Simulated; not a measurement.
# Nb3Te: from a guess to a relaxed structure, part 2 of 2

Aim: relax a trial structure of Nb3Te and see where it ends.

DFT PBE, scalar-relativistic, plane waves, PAW. The steps go on from the part before.

### Step 5. Full relaxation

The end of the coarse run is made exact in the group found at a tolerance of 0.06 Å and reduced to its primitive cell.

Input file input.yaml:

```yaml
crystal:
  lattice:
    - [4.5153217501, 0.0, 0.0]
    - [-2.2576608751, 3.9103833419, 0.0]
    - [0.0, 0.0, 5.8509393298]
  atoms:
    - { symbol: Nb, position: [0.3333333333, 0.6666666667, 0.5813812902] }
    - { symbol: Nb, position: [0.6666666667, 0.3333333333, 0.5813812902] }
    - { symbol: Nb, position: [0.0, 0.0, 0.7935235494] }
    - { symbol: Te, position: [0.0, 0.0, 0.2829766402] }
basis:
  ecutwfc: 420
kpoints:
  mp_grid: { grid: [12, 12, 8] }
hamiltonian:
  xc: pbe
scf:
  occupations: { method: gaussian, width: 0.1 }
output:
  forces: true
  stress: true
  eigenvalues: true
  write_density: true
  write_potential: true
  elf: true
  volumetric_format: npy
relax:
  adjacent_minimum: "off"
  f_tol: 0.01
  max_steps: 80
  cell: { stress_tol: 0.05 }
```

Started as:

```sh
$ dft run input.yaml --threads 1 --pin off --max-ram 2560MiB --backend cpu --events-out ev --progress --plain --runs-dir out
```

The log of the run:

```text
Warning: RAYON_NUM_THREADS=1 ignored (pool sized by the plan → 1); use --threads N
Engine: dft, x86_64-unknown-linux-gnu
Pseudopotentials: kind: paw
Pseudopotential: Nb, paw, valence charge 13, recommended cutoff 420 eV (normal), Nb.paw
Pseudopotential: Te, paw, valence charge 16, recommended cutoff 420 eV (normal), Te.paw
Functional definition: PBE
  parameter kappa = 0.804
  parameter beta = 0.06672455060314922
  exchange = pbe_x(kappa = kappa, mu = beta*pi^2/3)
  correlation = pbe_c(beta = beta)
Crystal: 4 atoms, lattice volume = 103.308 Å³
Basis set: ecut = 420 eV, 1993 PW (Γ), exchange–correlation on 64×64×80 points (8 copies of the dense FFT grid, shifted against one another)
Bands: 33, of which v1, the nominal top of the filled ones, is band 28 counted from 1 (27 counted from 0)
Symmetry: 12 space group operations
Space group: P6mm (ITA 183), of the structure as read, at distance tolerance 4.7e-5 Å
k-points: 95 of 1152 (time reversal used)
Non-local potential: Nb, projectors of the file, l = 0: 3, l = 1: 2, l = 2: 2, l = 3: 1
Non-local potential: Te, projectors of the file, l = 0: 2, l = 1: 2, l = 2: 2, l = 3: 2
PAW form: soft (Blöchl's): semilocal exchange-correlation on the pseudo side does not see the compensation charge
PAW one-centre angular grid: Nb, 590 points (default); XC on 64 Gauss nodes
PAW one-centre angular grid: Te, 590 points (default); XC on 64 Gauss nodes
Initial density: superposition of atomic densities (neutral atoms: chi_scale 0, normalization atom), corrected by the library's trained network
Initial wavefunctions: pseudopotential atomic-orbital guess
Functional: x = pbe(κ = 0.804, μ = 0.2195149727645171), c = pbe(β = 0.06672455060314922)
SCF iter   1: F=—  HF=-20634.567664 eV  |F-HF|=—  |Δ(HF+E_count)|=         —  Δρ=6.70e-3  dr2=3.45e-2  ethr=1.77e-3  ⟨swp⟩=5.9  Hψ=12610  notcnv=0
preconditioner: auto → LDOS  [metal: Δε(μ)=0.011 eV  Ē_g=4.615 eV  σ=0.100 eV  W_gap=0.06  n_scr=22 (ndim 8)  ℏωp=16.7 eV  f_vac=0.068  D(μ)=4.09/eV (n_scr^D=22)  β→1.0]
SCF iter   2: F=—  HF=-20634.571113 eV  |F-HF|=—  |Δ(HF+E_count)|=   3.45e-3  Δρ=2.02e-3  dr2=9.93e-3  ethr=6.27e-5  ⟨swp⟩=2.0  Hψ=4927  notcnv=0
SCF iter   3: F=—  HF=-20634.570431 eV  |F-HF|=—  |Δ(HF+E_count)|=   6.81e-4  Δρ=9.03e-4  dr2=1.84e-3  ethr=1.81e-5  ⟨swp⟩=2.0  Hψ=5431  notcnv=0
SCF iter   4: F=—  HF=-20634.570255 eV  |F-HF|=—  |Δ(HF+E_count)|=   1.77e-4  Δρ=2.74e-4  dr2=1.31e-4  ethr=3.35e-6  ⟨swp⟩=2.1  Hψ=4154  notcnv=0
SCF iter   5: F=—  HF=-20634.570250 eV  |F-HF|=—  |Δ(HF+E_count)|=   4.19e-6  Δρ=1.03e-4  dr2=1.41e-5  ethr=2.38e-7  ⟨swp⟩=2.0  Hψ=5426  notcnv=0
SCF iter   6: F=—  HF=-20634.570250 eV  |F-HF|=—  |Δ(HF+E_count)|=   9.78e-8  Δρ=1.59e-5  dr2=2.90e-7  ethr=2.56e-8  ⟨swp⟩=2.0  Hψ=5442  notcnv=0
SCF iter   7: F=-20634.570251 eV  HF=-20634.570251 eV  |F-HF|=8.24e-9  |Δ(HF+E_count)|=   1.65e-7  Δρ=4.49e-6  dr2=1.89e-8  ethr=1.82e-10  ⟨swp⟩=11.5  Hψ=22390  notcnv=0
SCF 1 converged in 7 iterations: F = -20634.570251 eV  dr2 = 1.89e-8
relax step   1: F+E_penalty+E_count = -20634.57025060 eV  Δ(F+E_penalty+E_count) = +0.000e0 eV  max|allowed force component| = 7.025e-2 eV/Å  Δτ_max = 0.0000 Å  P = -0.174 GPa  Ω = 103.308 Å³  (7 SCF iters, dr2 threshold 1.00e-7 eV, accepted)
Crystal: 4 atoms, lattice volume = 102.908 Å³
Initial density: handed on by an earlier stage of this run
Initial wavefunctions: those handed on with the density
iter 1 solved again at ethr=8.59e-6 eV; its pass at ethr=3.10e-3 eV (dr2=4.72e-3 eV) is discarded
SCF iter   1: F=—  HF=-20634.570643 eV  |F-HF|=—  |Δ(HF+E_count)|=         —  Δρ=1.47e-3  dr2=4.47e-3  ethr=8.59e-6  ⟨swp⟩=2.1  Hψ=15210  notcnv=0
preconditioner: auto → LDOS  [metal: Δε(μ)=0.008 eV  Ē_g=4.612 eV  σ=0.100 eV  W_gap=0.04  n_scr=22 (ndim 8)  ℏωp=16.8 eV  f_vac=0.061  D(μ)=4.18/eV (n_scr^D=34)  β→1.0]
SCF iter   2: F=—  HF=-20634.570194 eV  |F-HF|=—  |Δ(HF+E_count)|=   4.50e-4  Δρ=7.50e-4  dr2=1.21e-3  ethr=8.13e-6  ⟨swp⟩=2.6  Hψ=5329  notcnv=0
SCF iter   3: F=—  HF=-20634.569988 eV  |F-HF|=—  |Δ(HF+E_count)|=   2.06e-4  Δρ=1.96e-4  dr2=6.34e-5  ethr=2.20e-6  ⟨swp⟩=2.0  Hψ=5460  notcnv=0
SCF iter   4: F=—  HF=-20634.569975 eV  |F-HF|=—  |Δ(HF+E_count)|=   1.34e-5  Δρ=5.67e-5  dr2=5.85e-6  ethr=1.15e-7  ⟨swp⟩=2.0  Hψ=5439  notcnv=0
SCF iter   5: F=-20634.569975 eV  HF=-20634.569975 eV  |F-HF|=1.17e-8  |Δ(HF+E_count)|=   4.27e-7  Δρ=1.66e-5  dr2=2.77e-7  ethr=5.61e-10  ⟨swp⟩=8.9  Hψ=24769  notcnv=0
SCF 2 converged in 5 iterations: F = -20634.569975 eV  dr2 = 2.77e-7
relax step   2: F+E_penalty+E_count = -20634.56997508 eV  Δ(F+E_penalty+E_count) = +2.755e-4 eV  max|allowed force component| = 1.147e-1 eV/Å  Δτ_max = 0.0130 Å  P = +0.304 GPa  Ω = 102.908 Å³  energy of the carried Pulay correction = +5.990e-5 eV  (5 SCF iters, dr2 threshold 3.08e-7 eV, rejected (line search))
Crystal: 4 atoms, lattice volume = 103.144 Å³
iter 1 solved again at ethr=4.25e-6 eV; its pass at ethr=3.10e-3 eV (dr2=2.34e-3 eV) is discarded
SCF iter   1: F=—  HF=-20634.571060 eV  |F-HF|=—  |Δ(HF+E_count)|=         —  Δρ=1.04e-3  dr2=2.25e-3  ethr=4.25e-6  ⟨swp⟩=2.9  Hψ=15103  notcnv=0
preconditioner: auto → LDOS  [metal: Δε(μ)=0.018 eV  Ē_g=4.612 eV  σ=0.100 eV  W_gap=0.10  n_scr=22 (ndim 8)  ℏωp=16.8 eV  f_vac=0.062  D(μ)=4.12/eV (n_scr^D=34)  β→1.0]
SCF iter   2: F=—  HF=-20634.570872 eV  |F-HF|=—  |Δ(HF+E_count)|=   1.88e-4  Δρ=5.33e-4  dr2=6.45e-4  ethr=4.09e-6  ⟨swp⟩=2.1  Hψ=5307  notcnv=0
SCF iter   3: F=—  HF=-20634.570760 eV  |F-HF|=—  |Δ(HF+E_count)|=   1.12e-4  Δρ=1.34e-4  dr2=2.96e-5  ethr=1.17e-6  ⟨swp⟩=2.0  Hψ=5461  notcnv=0
SCF iter   4: F=—  HF=-20634.570754 eV  |F-HF|=—  |Δ(HF+E_count)|=   6.15e-6  Δρ=3.91e-5  dr2=2.95e-6  ethr=5.37e-8  ⟨swp⟩=2.0  Hψ=5438  notcnv=0
SCF iter   5: F=—  HF=-20634.570759 eV  |F-HF|=—  |Δ(HF+E_count)|=   4.41e-6  Δρ=1.16e-5  dr2=1.31e-7  ethr=5.36e-9  ⟨swp⟩=2.0  Hψ=5477  notcnv=0
SCF iter   6: F=—  HF=-20634.570759 eV  |F-HF|=—  |Δ(HF+E_count)|=   5.27e-8  Δρ=3.78e-6  dr2=1.36e-8  ethr=2.37e-10  ⟨swp⟩=2.0  Hψ=5501  notcnv=0
SCF iter   7: F=—  HF=-20634.570759 eV  |F-HF|=—  |Δ(HF+E_count)|=   1.03e-8  Δρ=8.97e-7  dr2=7.27e-10  ethr=2.47e-11  ⟨swp⟩=2.0  Hψ=4022  notcnv=0
SCF iter   8: F=—  HF=-20634.570759 eV  |F-HF|=—  |Δ(HF+E_count)|=  3.97e-10  Δρ=2.85e-7  dr2=5.69e-11  ethr=1.32e-12  ⟨swp⟩=2.0  Hψ=5476  notcnv=0
SCF iter   9: F=-20634.570759 eV  HF=-20634.570759 eV  |F-HF|=3.64e-12  |Δ(HF+E_count)|=  5.82e-11  Δρ=7.78e-8  dr2=6.10e-12  ethr=1.00e-12  ⟨swp⟩=6.1  Hψ=14332  notcnv=0
SCF 3 converged in 9 iterations: F = -20634.570759 eV  dr2 = 6.10e-12
relax step   3: F+E_penalty+E_count = -20634.57075860 eV  Δ(F+E_penalty+E_count) = -5.080e-4 eV  max|allowed force component| = 8.113e-3 eV/Å  Δτ_max = 0.0045 Å  P = +0.011 GPa  Ω = 103.144 Å³  energy of the carried Pulay correction = +2.447e-5 eV  (9 SCF iters, accepted)
Crystal: 4 atoms, lattice volume = 103.101 Å³
iter 1 solved again at ethr=4.37e-7 eV; its pass at ethr=3.10e-3 eV (dr2=2.40e-4 eV) is discarded
SCF iter   1: F=—  HF=-20634.570854 eV  |F-HF|=—  |Δ(HF+E_count)|=         —  Δρ=2.82e-4  dr2=2.22e-4  ethr=4.37e-7  ⟨swp⟩=2.0  Hψ=15040  notcnv=0
preconditioner: auto → LDOS  [metal: Δε(μ)=0.015 eV  Ē_g=4.607 eV  σ=0.100 eV  W_gap=0.08  n_scr=22 (ndim 8)  ℏωp=16.8 eV  f_vac=0.061  D(μ)=4.14/eV (n_scr^D=34)  β→1.0]
SCF iter   2: F=—  HF=-20634.570838 eV  |F-HF|=—  |Δ(HF+E_count)|=   1.62e-5  Δρ=1.50e-4  dr2=5.63e-5  ethr=4.04e-7  ⟨swp⟩=2.0  Hψ=4062  notcnv=0
SCF iter   3: F=—  HF=-20634.570829 eV  |F-HF|=—  |Δ(HF+E_count)|=   8.56e-6  Δρ=4.24e-5  dr2=3.87e-6  ethr=1.02e-7  ⟨swp⟩=2.0  Hψ=5372  notcnv=0
SCF iter   4: F=—  HF=-20634.570827 eV  |F-HF|=—  |Δ(HF+E_count)|=   1.88e-6  Δρ=1.12e-5  dr2=2.70e-7  ethr=7.04e-9  ⟨swp⟩=2.0  Hψ=5425  notcnv=0
SCF iter   5: F=-20634.570827 eV  HF=-20634.570827 eV  |F-HF|=4.99e-9  |Δ(HF+E_count)|=   1.72e-9  Δρ=3.47e-6  dr2=1.46e-8  ethr=4.19e-11  ⟨swp⟩=7.1  Hψ=21273  notcnv=0
SCF 4 converged in 5 iterations: F = -20634.570827 eV  dr2 = 1.46e-8
relax step   4: F+E_penalty+E_count = -20634.57082718 eV  Δ(F+E_penalty+E_count) = -6.858e-5 eV  max|allowed force component| = 4.988e-3 eV/Å  Δτ_max = 0.0013 Å  P = +0.035 GPa  Ω = 103.101 Å³  energy of the carried Pulay correction = +3.098e-5 eV  (5 SCF iters, dr2 threshold 2.30e-8 eV, accepted)
Initial wavefunctions: pseudopotential atomic-orbital guess (no wavefunctions were taken with the density)
iter 1 solved again at ethr=5.09e-8 eV; its pass at ethr=3.10e-3 eV (dr2=2.80e-5 eV) is discarded
SCF iter   1: F=—  HF=-20634.570797 eV  |F-HF|=—  |Δ(HF+E_count)|=         —  Δρ=5.85e-6  dr2=1.73e-8  ethr=5.09e-8  ⟨swp⟩=4.0  Hψ=22128  notcnv=0
preconditioner: auto → LDOS  [metal: Δε(μ)=0.015 eV  Ē_g=4.609 eV  σ=0.100 eV  W_gap=0.09  n_scr=22 (ndim 8)  ℏωp=16.8 eV  f_vac=0.061  D(μ)=4.14/eV (n_scr^D=34)  β→1.0]
SCF iter   2: F=—  HF=-20634.570794 eV  |F-HF|=—  |Δ(HF+E_count)|=   3.27e-6  Δρ=3.21e-6  dr2=2.48e-8  ethr=3.15e-11  ⟨swp⟩=3.0  Hψ=6611  notcnv=0
SCF iter   3: F=—  HF=-20634.570794 eV  |F-HF|=—  |Δ(HF+E_count)|=   4.56e-9  Δρ=6.51e-7  dr2=5.51e-10  ethr=3.15e-11  ⟨swp⟩=2.0  Hψ=5468  notcnv=0
SCF iter   4: F=—  HF=-20634.570794 eV  |F-HF|=—  |Δ(HF+E_count)|=  1.02e-10  Δρ=2.95e-7  dr2=1.32e-10  ethr=1.00e-12  ⟨swp⟩=2.0  Hψ=5476  notcnv=0
SCF iter   5: F=-20634.570794 eV  HF=-20634.570794 eV  |F-HF|=3.64e-12  |Δ(HF+E_count)|=  4.37e-11  Δρ=8.47e-8  dr2=1.41e-11  ethr=1.00e-12  ⟨swp⟩=7.4  Hψ=15384  notcnv=0
SCF 5 converged in 5 iterations: F = -20634.570794 eV  dr2 = 1.41e-11
relax step   5: F+E_penalty+E_count = -20634.57079366 eV  Δ(F+E_penalty+E_count) = +3.353e-5 eV  max|allowed force component| = 4.985e-3 eV/Å  Δτ_max = 0.0000 Å  P = +0.035 GPa  Ω = 103.101 Å³  stress off target by 4.92e-2 GPa  SCF on the basis re-selected at this cell (its energy is not comparable with the rows above)  (5 SCF iters)
basis re-selected at this cell: Δ(F+E_penalty+E_count) = +3.353e-5 eV, ΔP = +0.000 GPa vs the last step (what re-selecting the basis moved, of the pressure what is left beyond the Pulay correction that the steps carried, after the strain that the cell walked since its last selection, with what the two solves' SCF thresholds leave and, on support functions, any second-order correction that the steps lacked; it is no measure of the basis error at this ecutwfc). This SCF's stress stands 4.92e-2 GPa from its target on what of the cell is left free (relax.cell.stress_tol is 5.00e-2 GPa) and its largest allowed force component is 4.98e-3 eV/Å (relax.f_tol is 1.00e-2 eV/Å): within both
SCF converged after 5 iterations
Free energy (F): -20634.570794 eV
Harris-Foulkes:  -20634.570794 eV  (|F-HF|=3.64e-12)
Internal energy: -20634.550095 eV  (E = F + TS)
E sigma→0 (E₀):  -20634.560444 eV
Entropy (-TS):   -0.020699 eV (-5.175 meV/atom)
Fermi energy:    11.984681 eV
--- Per-component energies (eV) ---
  E_band       = -666.654497
  E_kinetic    = 1365.045717
  E_local      = -4860.296168  (includes V_loc(G=0)·N_el)
  E_nonlocal   = 54.300273
  E_hartree    = 2110.263923
  E_xc         = -648.829909
  E_vxc        = -740.335213  (∫ρ·V_xc dr)
  E_paw        = -13884.778207  (= ΣΔE_a)
  E_vpaw       = -705.896853  (= ΣTr[D̂ρ^β])
  E_aug_tail   = -0.000169  (compensation charges beyond the density's cutoff)
  E_ewald      = -4770.255555
  E_smearing   = -0.020699  (= −TS)
  E_closure    = -0.000000  (closes the sum)
  Σ components = -20634.570794   (vs F -20634.570794, Δ=0.00e0)
--- Forces (eV/Å), atoms counted from 1 ---
  atom   1  Nb     0.00000000    -0.00000000    -0.00337836
  atom   2  Nb    -0.00000000     0.00000000    -0.00337836
  atom   3  Nb    -0.00000000    -0.00000000     0.00177544
  atom   4  Te    -0.00000000    -0.00000000     0.00498575
  max |Σ_I F_I| component: 4.47e-6 eV/Å
--- Stress (GPa, compression-positive) ---
        0.049167       0.000000       0.000000
        0.000000       0.049167       0.000000
       -0.000000       0.000000       0.007981
  P = ⅓ Tr σ = 0.0354 GPa (0.354 kbar)
--- Band table (eV; the first three rows and the last of 95) ---
  k-point 0: bands = ["-43.0055", "-42.7681", "-42.3979", "-25.4077", "-25.3960", "-25.3960", "-25.3935", "-25.3935", "-19.4382", "-19.4382", "-19.2663", "-19.0496", "-19.0496", "-18.8993", "-18.5385", "-18.0560", "-18.0560", "-0.1588", "7.3643", "8.7300", "8.7300", "9.2444", "9.8646", "9.8646", "10.8832", "10.8832", "10.8894", "12.1826", "12.1826", "13.7284", "13.7284", "13.8102", "14.0156"]
  k-point 1: bands = ["-43.0055", "-42.7681", "-42.3979", "-25.4082", "-25.3960", "-25.3960", "-25.3935", "-25.3935", "-19.4382", "-19.4382", "-19.2652", "-19.0495", "-19.0495", "-18.8996", "-18.5385", "-18.0561", "-18.0561", "-0.1286", "7.1325", "8.6770", "8.6770", "9.3446", "9.8543", "9.8543", "10.9099", "10.9935", "10.9935", "12.1899", "12.1899", "13.7503", "13.7503", "14.0415", "14.0832"]
  k-point 2: bands = ["-43.0054", "-42.7681", "-42.3979", "-25.4095", "-25.3960", "-25.3960", "-25.3935", "-25.3935", "-19.4382", "-19.4382", "-19.2627", "-19.0493", "-19.0493", "-18.9002", "-18.5385", "-18.0562", "-18.0562", "-0.0528", "6.6633", "8.5635", "8.5635", "9.5267", "9.8299", "9.8299", "10.9505", "11.2563", "11.2563", "12.2068", "12.2068", "13.8045", "13.8045", "14.1062", "14.2759"]
  k-point 94: bands = ["-42.9503", "-42.6148", "-42.6148", "-25.4108", "-25.3962", "-25.3962", "-25.3928", "-25.3928", "-19.7569", "-19.2122", "-19.2122", "-19.0970", "-18.7571", "-18.7571", "-18.5007", "-18.5007", "-17.9647", "0.3954", "6.7515", "7.7073", "7.7073", "9.2580", "9.9517", "9.9517", "11.0874", "11.2228", "11.2228", "12.0838", "12.0838", "13.5404", "13.5404", "14.1541", "14.2156"]
--- Relaxed structure (4 steps of the walk, 3 accepted, 1 SCFs on fresh bases) ---
  F+E_penalty+E_count = -20634.57079366 eV   max|allowed force component| = 4.985e-3 eV/Å   (the final SCF, on the basis selected at the relaxed cell)
  cell:  # Å, volume = 103.1008 Å³
    - [4.517531583852336, 2.8881639587745433e-11, 4.0679277586018094e-19]
    - [-2.2587657919511805, 3.912297114000234, -2.788556392349537e-20]
    - [5.271207641587055e-19, 2.6260933857880247e-19, 5.833499950934177]
  atoms:
    - { symbol: Nb, position: [0.3333333333333334, 0.6666666666666667, 0.5817200376762317] }
    - { symbol: Nb, position: [0.6666666666666667, 0.3333333333333333, 0.5817200376762317] }
    - { symbol: Nb, position: [6.041268215621562e-20, 2.7065997758925206e-20, 0.7925459547831547] }
    - { symbol: Te, position: [-1.8545341112870527e-20, -8.308655452534248e-21, 0.28327673986438223] }
```

It took 61 s on 1 thread of AMD EPYC 9R45 (Zen 5), shared host; peak memory 0.58 GiB.

Step by step:

| step | E - E(step 1) (eV/cell) | largest force component (eV/Å) | pressure (GPa) | volume (Å³) |
| --- | --- | --- | --- | --- |
| 1 | 0.0000 | 0.0702 | -0.17 | 103.31 |
| 2 | 0.0003 | 0.1147 | 0.30 | 102.91 |
| 3 | -0.0005 | 0.0081 | 0.01 | 103.14 |
| 4 | -0.0006 | 0.0050 | 0.04 | 103.10 |
| 5 | -0.0005 | 0.0050 | 0.04 | 103.10 |

Step 1 is the start. Step 5 repeats the geometry before it on a plane-wave basis chosen anew for that cell, so its energy need not be comparable with the rows above. Step 2 was tried and not accepted.

|  | before | after | change |
| --- | --- | --- | --- |
| a (Å) | 4.515 | 4.518 | 0.0 % |
| b (Å) | 4.515 | 4.518 | 0.0 % |
| c (Å) | 5.851 | 5.833 | -0.3 % |
| volume (Å³/atom) | 25.83 | 25.78 | -0.2 % |
| shortest distance (Å) | 2.607 | 2.608 | 0.0 % |
| space group (0.01 Å) | P6mm | P6mm | same |

The run keeps the 12 symmetry operations of the start, so it could not have lowered the symmetry.

Density in a lattice plane of the grid's cell (edges 4.52 and 5.83 Å, at 0.000 of the third edge), which holds Nb and Te.

Ten even steps from '0' (0.02 e/Å³) to '9' (16.98 e/Å³):
```
000000000000000000
110000000000000001
221000000000000012
222100000000000122
222000000000000022
221000000000000012
000000000000000000
000000000000000000
000000000000000000
000000000000000000
000000000000000000
110000000000000001
542000000000000024
973000000000000037
863000000000000036
321000000000000012
000000000000000000
000000000000000000
000000000000000000
000000000000000000
```
Columns run along the first of these edges and rows up along the second, over one cell in 18 and 20 even steps from the bottom left corner. Atoms in the plane (fractional): Nb at (0.00, 0.79), Te at (1.00, 0.28).

ELF in the same plane.

Values, 12 rows by 10 columns:
```
0.66 0.54 0.17 0.13 0.35 0.45 0.35 0.13 0.17 0.54
0.34 0.76 0.44 0.24 0.57 0.64 0.57 0.24 0.44 0.76
0.43 0.72 0.40 0.42 0.61 0.56 0.61 0.42 0.40 0.72
0.73 0.49 0.26 0.54 0.44 0.32 0.44 0.54 0.26 0.49
0.11 0.14 0.32 0.41 0.28 0.22 0.28 0.41 0.32 0.14
0.48 0.48 0.41 0.29 0.25 0.25 0.25 0.29 0.41 0.48
0.37 0.44 0.56 0.46 0.30 0.30 0.30 0.46 0.56 0.44
0.00 0.15 0.50 0.64 0.37 0.28 0.37 0.64 0.50 0.15
0.03 0.13 0.50 0.63 0.30 0.14 0.30 0.63 0.50 0.13
0.35 0.47 0.59 0.55 0.16 0.05 0.16 0.55 0.59 0.47
0.70 0.70 0.61 0.30 0.07 0.03 0.07 0.30 0.61 0.70
0.22 0.20 0.15 0.11 0.11 0.12 0.11 0.11 0.15 0.20
```
Columns run along the first of these edges and rows up along the second, over one cell in 10 and 12 even steps from the bottom left corner. Atoms in the plane (fractional): Nb at (0.00, 0.79), Te at (1.00, 0.28).

Both are smooth fields of the valence electrons: close to the nuclei they are not physical.

Outside the cores ELF peaks at 0.73 on the Te–Nb line, 1.3 Å from Te; 0.65 beside Te, off the lines to its neighbours, 1.3 Å from Te; 0.64 between the atoms, 1.8 Å from Nb.

### Step 6. Changing settings: ecutwfc 44.1 Ry, xc_grid 3, occupations.method fermi_dirac, occupations.width 0.001

Input file input.yaml:

```yaml
crystal:
  lattice:
    - [4.5175315839, 0.0, 0.0]
    - [-2.258765792, 3.912297114, 0.0]
    - [0.0, 0.0, 5.8334999509]
  atoms:
    - { symbol: Nb, position: [0.3333333333, 0.6666666667, 0.5817200377] }
    - { symbol: Nb, position: [0.6666666667, 0.3333333333, 0.5817200377] }
    - { symbol: Nb, position: [0.0, 0.0, 0.7925459548] }
    - { symbol: Te, position: [0.0, 0.0, 0.2832767399] }
basis:
  ecutwfc: "44.1 Ry"
  xc_grid: 3
kpoints:
  mp_grid: { grid: [12, 12, 8] }
hamiltonian:
  xc: pbe
scf:
  occupations: { method: fermi_dirac, width: 0.001 }
output:
  forces: true
  eigenvalues: true
  stress: true
```

Started as:

```sh
$ dft run input.yaml --threads 1 --pin off --max-ram 2560MiB --backend cpu --events-out ev --progress --plain --runs-dir out
```

The log of the run, cut to the lines that bear on the results:

```text
Warning: RAYON_NUM_THREADS=1 ignored (pool sized by the plan → 1); use --threads N
[...]
Pseudopotentials: kind: paw
Pseudopotential: Nb, paw, valence charge 13, recommended cutoff 420 eV (normal), Nb.paw
Pseudopotential: Te, paw, valence charge 16, recommended cutoff 420 eV (normal), Te.paw
Functional definition: PBE
[...]
Crystal: 4 atoms, lattice volume = 103.101 Å³
[...]
--- Forces (eV/Å), atoms counted from 1 ---
  atom   1  Nb     0.00000000     0.00000000    -0.00392367
  atom   2  Nb    -0.00000000    -0.00000000    -0.00392367
  atom   3  Nb     0.00000000    -0.00000000     0.01783309
  atom   4  Te     0.00000000    -0.00000000    -0.01011917
[...]
--- Stress (GPa, compression-positive) ---
        0.046095       0.000000      -0.000000
        0.000000       0.046095      -0.000000
       -0.000000       0.000000       0.037163
  P = ⅓ Tr σ = 0.0431 GPa (0.431 kbar)
--- Band table (eV; the first three rows and the last of 95) ---
[...]
```

It took 13 s on 1 thread of AMD EPYC 9R45 (Zen 5), shared host; peak memory 0.74 GiB.

| run | ending | energy change | pressure (GPa) | gap (eV) | force (eV/Å) | cycles | time |
| --- | --- | --- | --- | --- | --- | --- | --- |
| step 5 | converged | 0 | 0.0 | 0.00 | 0.00 | - | 61 s |
| variant | converged | -0.7 meV/atom (σ→0) | 0.0 | 0.00 | 0.02 | 7 | 13 s |

Changing the cutoff, numerical grids and smearing moves the energy by -0.7 meV/atom (σ→0 values). More than one kind of setting changed, and this run alone doesn't tell their shares apart.

### Step 7. What came out

What follows sums up all 2 parts. Changes of volume or cell count from the first structure of part 1.

```
                              quantity                                                                       value
symmetry at the end (tolerance 0.05 Å)                                                  space group P6mm (No. 183)
                     conventional cell  a = 4.518 Å, b = 4.518 Å, c = 5.833 Å, α = 90.00°, β = 90.00°, γ = 120.00°
                                volume                                                               25.78 Å³/atom
              energy over the elements                                                               +0.56 eV/atom
                       gap on the mesh                                                                none (metal)
```

**Reading.** The space group P6mm (No. 183) is kept, and the volume per atom grows by 11.2 % from the first guess. The formation energy is positive, so the separate elements lie lower. No finished test with a distortion of lower symmetry is shown, so the end may be a saddle point. The runs treat Te without spin-orbit coupling. Other magnetic orders were not searched.
